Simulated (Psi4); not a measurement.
# SnS (SMILES [S][Sn]) at OMP2/def2-TZVP (core potential, density fitting for correlation), part 2 of 2

Psi4 1.11. The steps go on from the part before.

## 3. The triplet

ssn.in reads:

```
memory 1600 MB

molecule geom {
  0 3
  S      0.000000     0.000000     0.000000
  Sn     0.000000     0.000000     2.209026
  units angstrom
  symmetry c1
}

set basis def2-TZVP
set reference uhf
set puream true
set e_convergence 1e-09
set d_convergence 1e-08
set scf_type pk
set num_frozen_docc 9
set maxiter 100

e, wfn = energy("omp2", return_wfn=True)
print_variables()
```

On the command line:

```console
$ psi4 -i ssn.in -o ssn.out -n 1
```

ssn.out:

```text
Psi4 1.11 release

   => Loading Basis Set <=

    Name: DEF2-TZVP
    Role: ORBITAL
    Keyword: BASIS

    !!!  WARNING: ECP capability is in beta. Please check occupations closely.  !!!

         ---------------------------------------------------------
                                   SCF
                              UHF Reference
                        1 Threads,   1525 MiB Core
         ---------------------------------------------------------

  ==> Geometry <==

    Molecular point group: c1
    Full point group: C_inf_v

    Geometry (in Angstrom), charge = 0, multiplicity = 3:

       Center              X                  Y                   Z               Mass
    ------------   -----------------  -----------------  -----------------  -----------------
         S            0.000000000000     0.000000000000    -1.743989129739    31.972071174400
         SN           0.000000000000     0.000000000000     0.465036870261   119.902201630000

  Running in c1 symmetry.

  Rotational constants: A = ************  B =      0.13686  C =      0.13686 [cm^-1]
  Rotational constants: A = ************  B =   4103.00293  C =   4103.00293 [MHz]
  Nuclear repulsion =   84.322401889267027

  Charge       = 0
  Multiplicity = 3
  Electrons    = 38
  Nalpha       = 20
  Nbeta        = 18

  ==> Algorithm <==

  SCF Algorithm Type is PK.
  DIIS enabled.
  MOM disabled.
  Fractional occupation disabled.
  Guess Type is SAD.
  Energy threshold   = 1.00e-09
  Density threshold  = 1.00e-08
  Integral threshold = 1.00e-12

  ==> Primary Basis <==

  Basis Set: DEF2-TZVP
    Blend: DEF2-TZVP
    Number of shells: 29
    Number of basis functions: 87
    Number of Cartesian functions: 101
    Spherical Harmonics?: true
    Max angular momentum: 3

  Core potential: DEF2-TZVP
    Number of shells: 4
    Number of ECP primitives: 18
    Number of ECP core electrons: 28
    Max angular momentum: 3

  ==> Integral Setup <==

  Using in-core PK algorithm.
   Calculation information:
      Number of atoms:                   2
      Number of AO shells:              29
      Number of primitives:             56
      Number of atomic orbitals:       101
      Number of basis functions:        87

      Integral cutoff                 1.00e-12
      Number of threads:                 1

  Performing in-core PK
  Using 14657412 doubles for integral storage.
  We computed 88347 shell quartets total.
  Whereas there are 94830 unique shell quartets.

  ==> DiskJK: Disk-Based J/K Matrices <==

    J tasked:                  Yes
    K tasked:                  Yes
    wK tasked:                  No
    Memory [MiB]:             1144
    Schwarz Cutoff:          1E-12

  Minimum eigenvalue in the overlap matrix is 3.9088413760E-03.
  Reciprocal condition number of the overlap matrix is 9.7188602506E-04.
    Using symmetric orthogonalization.

  ==> Pre-Iterations <==

  SCF Guess: Superposition of Atomic Densities via on-the-fly atomic UHF (no occupation information).

 WARNING: Atomic UHF is not converging! Try casting from a smaller basis or call Rob at CCMST.
   -------------------------
    Irrep   Nso     Nmo
   -------------------------
     A         87      87
   -------------------------
    Total      87      87
   -------------------------

  ==> Iterations <==

                        Total Energy        Delta E     RMS |[F,P]|

   @UHF iter SAD:  -609.21680607892370   -6.09217e+02   0.00000e+00
   @UHF iter   1:  -610.71999325503600   -1.50319e+00   5.78047e-03 ADIIS/DIIS
   @UHF iter   2:  -610.80753356090406   -8.75403e-02   3.65340e-03 ADIIS/DIIS
   @UHF iter   3:  -610.84863464690147   -4.11011e-02   5.82339e-04 ADIIS/DIIS
   @UHF iter   4:  -610.85153233852486   -2.89769e-03   3.38681e-04 ADIIS/DIIS
   @UHF iter   5:  -610.85328016088374   -1.74782e-03   1.65937e-04 ADIIS/DIIS
[... 1 line left out ...]
   @UHF iter   7:  -610.85458181676586   -5.69598e-04   7.21616e-05 DIIS
[... 1 line left out ...]
   @UHF iter   9:  -610.85493415056192   -7.66491e-05   1.75894e-05 DIIS
[... 1 line left out ...]
   @UHF iter  11:  -610.85495480966767   -6.05775e-06   6.04258e-06 DIIS
[... 1 line left out ...]
   @UHF iter  13:  -610.85495778827431   -5.97944e-07   1.06564e-06 DIIS
[... 1 line left out ...]
   @UHF iter  15:  -610.85495783746387   -5.31520e-09   2.55741e-07 DIIS
[... 1 line left out ...]
   @UHF iter  17:  -610.85495784153477   -1.99930e-09   2.03645e-07 DIIS
[... 1 line left out ...]
   @UHF iter  19:  -610.85495783834585    3.71210e-09   1.95299e-07 DIIS
[... 1 line left out ...]
   @UHF iter  21:  -610.85495781317013    6.83974e-09   6.64458e-08 DIIS
[... 1 line left out ...]
   @UHF iter  23:  -610.85495781246084   -7.08269e-11   4.93896e-08 DIIS
[... 1 line left out ...]
   @UHF iter  25:  -610.85495781241161    1.26079e-10   4.87069e-08 DIIS
[... 1 line left out ...]
   @UHF iter  27:  -610.85495781058637    1.15062e-09   3.58674e-08 DIIS
[... 1 line left out ...]
   @UHF iter  29:  -610.85495780939732    2.81375e-10   1.59873e-08 DIIS
[... 1 line left out ...]
  Energy and wave function converged.
[... 4 lines left out ...]
   @S^2 Expected:                2.000000000E+00
[... 1 line left out ...]
   @S   Expected:                1.000000000E+00
[... 41 lines left out ...]
    Final Occupation by Irrep:
[... 10 lines left out ...]
    Nuclear Repulsion Energy =             84.3224018892670273
[... 1 line left out ...]
    Two-Electron Energy =                 398.7735650766532558
[... 24 lines left out ...]
 Dipole X            :         -0.0000005            0.0000000           -0.0000005
[... 1 line left out ...]
 Dipole Z            :         34.6469125          -33.3971580            1.2497544
[... 57 lines left out ...]
  E_CONVERGENCE                 => 1e-09           !
[... 18 lines left out ...]
  MAX_MOGRAD_CONVERGENCE        => (empty)
[... 32 lines left out ...]
  PCG_CONVERGENCE               => (empty)
[... 23 lines left out ...]
  R_CONVERGENCE                 => (empty)
[... 16 lines left out ...]
	For this residual convergence, default PCG convergence is:     1.00e-07
[... 1 line left out ...]
	For this energy convergence, default MAX orbital gradient is:     2.00e-06
[... 20 lines left out ...]
	Minimum required memory for amplitudes:     12.43 MB

	Computing DF-MP2 energy using SCF MOs (Canonical DF-MP2)...
	=======================================================================
	Nuclear Repulsion Energy (a.u.)    :    84.32240188926703
	DF-HF Energy (a.u.)                :  -610.85495780931797
	REF Energy (a.u.)                  :  -610.85495780931797
	Alpha-Alpha Contribution (a.u.)    :    -0.07880093026354
	Alpha-Beta Contribution (a.u.)     :    -0.29627484912887
	Beta-Beta Contribution (a.u.)      :    -0.06286065038046
	Scaled_SS Correlation Energy (a.u.):    -0.04722052688133
	Scaled_OS Correlation Energy (a.u.):    -0.35552981895464
	DF-SCS-MP2 Total Energy (a.u.)     :  -611.25770815515398
	DF-SOS-MP2 Total Energy (a.u.)     :  -611.24011511318554
	DF-SCS(N)-MP2 Total Energy (a.u.)  :  -611.10428219125140
	DF-MP2 Correlation Energy (a.u.)   :    -0.43793642977287
	DF-MP2 Total Energy (a.u.)         :  -611.29289423909086
	=======================================================================

	Number of alpha independent-pairs:1439
	Number of beta independent-pairs :1323

 ==============================================================================
 ================ Performing DF-OMP2 iterations... ============================
 ==============================================================================
	            Minimizing DF-MP2-L Functional
	            ------------------------------
 Iter       E_total           DE           RMS MO Grad      MAX MO Grad      RMS T2
 ----    ---------------    ----------     -----------      -----------     ----------
	successfully fired up coupled DIIS...
   1     -611.3019764665     -9.08e-03       1.57e-03         1.79e-02        2.64e-05
   2     -611.3042237709     -2.25e-03       8.96e-04         1.35e-02        1.40e-05
   3     -611.3053590882     -1.14e-03       5.76e-04         9.68e-03        1.12e-05
[... 6 lines of this table left out ...]
  10     -611.3065589218     -1.03e-05       5.47e-05         1.49e-03        5.53e-07
[... 22 lines of further cycles ...]
  33     -611.3065810440     -4.38e-10       3.00e-07         7.88e-06        3.55e-09
  34     -611.3065810442     -1.87e-10       2.59e-07         7.13e-06        1.82e-09
  35     -611.3065810443     -1.65e-10       2.24e-07         6.10e-06        1.92e-09
[... 6 lines of this table left out ...]
  42     -611.3065810449     -2.30e-11       7.66e-08         1.69e-06        5.89e-10

 ==============================================================================
 ======================== DF-OMP2 ITERATIONS ARE CONVERGED ====================
 ==============================================================================

	Computing MP2 energy using optimized MOs...
	=======================================================================
	Nuclear Repulsion Energy (a.u.)    :    84.32240188926703
	DF-HF Energy (a.u.)                :  -610.85495780931797
	REF Energy (a.u.)                  :  -610.84217264900110
	Alpha-Alpha Contribution (a.u.)    :    -0.08482294351622
	Alpha-Beta Contribution (a.u.)     :    -0.31255531865818
	Beta-Beta Contribution (a.u.)      :    -0.06703013320635
	Scaled_SS Correlation Energy (a.u.):    -0.05061769224085
	Scaled_OS Correlation Energy (a.u.):    -0.37506638238982
	DF-SCS-MP2 Total Energy (a.u.)     :  -611.26785672363178
	DF-SOS-MP2 Total Energy (a.u.)     :  -611.21723903139093
	DF-SCS(N)-MP2 Total Energy (a.u.)  :  -611.10943406403283
	DF-MP2 Correlation Energy (a.u.)   :    -0.45162323506383
	DF-MP2 Total Energy (a.u.)         :  -611.30658104438180
	=======================================================================

	=======================================================================
	================ DF-OMP2 FINAL RESULTS ================================
	=======================================================================
	Nuclear Repulsion Energy (a.u.)    :    84.32240188926703
	DF-HF Energy (a.u.)                :  -610.85495780931797
	REF Energy (a.u.)                  :  -610.84217264900110
	DF-SCS-OMP2 Total Energy (a.u.)    :  -611.26785672363178
	DF-SOS-OMP2 Total Energy (a.u.)    :  -611.21723903139093
	DF-SCS(N)-OMP2 Total Energy (a.u.) :  -611.10943406403283
	DF-OMP2 Correlation Energy (a.u.)  :    -0.45162323554098
	Edfomp2 - Eref (a.u.)              :    -0.46440839585784
	DF-OMP2 Total Energy (a.u.)        :  -611.30658104485894
	=======================================================================

	total time  =         35 seconds =       0.58 minutes

  Variable Map:
  ----------------------------------------------------------------------------
  "CURRENT CORRELATION ENERGY"            =>      -0.451623235541
  "CURRENT ENERGY"                        =>    -611.306581044859
  "CURRENT REFERENCE ENERGY"              =>    -610.854957809318
  "DD SOLVATION ENERGY"                   =>       0.000000000000
  "HF KINETIC ENERGY"                     =>     480.319071008404
  "HF POTENTIAL ENERGY"                   =>   -1091.174028817722
  "HF TOTAL ENERGY"                       =>    -610.854957809318
  "HF VIRIAL RATIO"                       =>       2.271769110743
  "MP2 CORRELATION ENERGY"                =>      -0.437936429773
  "MP2 DOUBLES ENERGY"                    =>      -0.437936429773
  "MP2 OPPOSITE-SPIN CORRELATION ENERGY"  =>      -0.296274849129
  "MP2 SAME-SPIN CORRELATION ENERGY"      =>      -0.141661580644
  "MP2 SINGLES ENERGY"                    =>       0.000000000000
  "MP2 TOTAL ENERGY"                      =>    -611.292894239091
  "NUCLEAR REPULSION ENERGY"              =>      84.322401889267
  "OMP2 CORRELATION ENERGY"               =>      -0.451623235541
  "OMP2 OPPOSITE-SPIN CORRELATION ENERGY" =>      -0.312555318658
  "OMP2 REFERENCE CORRECTION ENERGY"      =>       0.012785160317
  "OMP2 SAME-SPIN CORRELATION ENERGY"     =>      -0.151853076723
  "OMP2 TOTAL ENERGY"                     =>    -611.306581044859
  "ONE-ELECTRON ENERGY"                   =>   -1093.950924775238
  "PCM POLARIZATION ENERGY"               =>       0.000000000000
  "PE ENERGY"                             =>       0.000000000000
  "SCF ITERATION ENERGY"                  =>    -610.854957809318
  "SCF ITERATIONS"                        =>      30.000000000000
  "SCF TOTAL ENERGY"                      =>    -610.854957809318
  "SCS(N)-MP2 CORRELATION ENERGY"         =>      -0.249324381933
  "SCS(N)-MP2 TOTAL ENERGY"               =>    -611.104282191251
  "SCS(N)-OMP2 CORRELATION ENERGY"        =>      -0.254476254715
  "SCS(N)-OMP2 TOTAL ENERGY"              =>    -611.109434064033
  "SCS-MP2 CORRELATION ENERGY"            =>      -0.402750345836
  "SCS-MP2 TOTAL ENERGY"                  =>    -611.257708155154
  "SCS-OMP2 CORRELATION ENERGY"           =>      -0.412898914314
  "SCS-OMP2 TOTAL ENERGY"                 =>    -611.267856723632
  "SOS-MP2 CORRELATION ENERGY"            =>      -0.385157303868
  "SOS-MP2 TOTAL ENERGY"                  =>    -611.240115113186
  "SOS-OMP2 CORRELATION ENERGY"           =>      -0.362281222073
  "SOS-OMP2 TOTAL ENERGY"                 =>    -611.217239031391
  "TWO-ELECTRON ENERGY"                   =>     398.773565076653

  Array Variable Map:
  ----------------------------------------------------------------------------
  "CURRENT DIPOLE"                        =>      -0.000000496304 ... 1.249754445934 1 by 3
  "SCF DIPOLE"                            =>      -0.000000496304 ... 1.249754445934 1 by 3
  "SCF TOTAL ENERGIES"                    =>    -609.216806078924 ... -610.854957809318 1 by 31

    Psi4 run time: 0:00:38.45
```

It took 40 s on 1 thread of Intel Xeon 6975P-C (Granite Rapids), shared host; peak memory 0.33 GiB.

## 4. Results

What follows sums up all 2 parts.

Level: OMP2/def2-TZVP (core potential, density fitting for correlation), 9 core orbitals frozen.

```
                                                           quantity          value
                                              singlet: total energy  -611.42063 Eh
                       singlet: HOMO energy (Hartree–Fock orbitals)       -9.50 eV
                       singlet: LUMO energy (Hartree–Fock orbitals)        0.08 eV
                     singlet: HOMO–LUMO gap (Hartree–Fock orbitals)        9.58 eV
               singlet: correlation energy (9 core orbitals frozen)     -483.1 mEh
                                              triplet: total energy  -611.30658 Eh
triplet: HOMO energy (Hartree–Fock orbitals) (highest over α and β)       -6.97 eV
 triplet: LUMO energy (Hartree–Fock orbitals) (lowest over α and β)       -1.66 eV
               triplet: correlation energy (9 core orbitals frozen)     -451.6 mEh
                         triplet: ⟨S²⟩ of the reference determinant          2.039
                   vertical energy of the triplet above the singlet       3.103 eV
```

In words: At this shape the triplet lies 3.10 eV (299 kJ/mol) above the singlet.
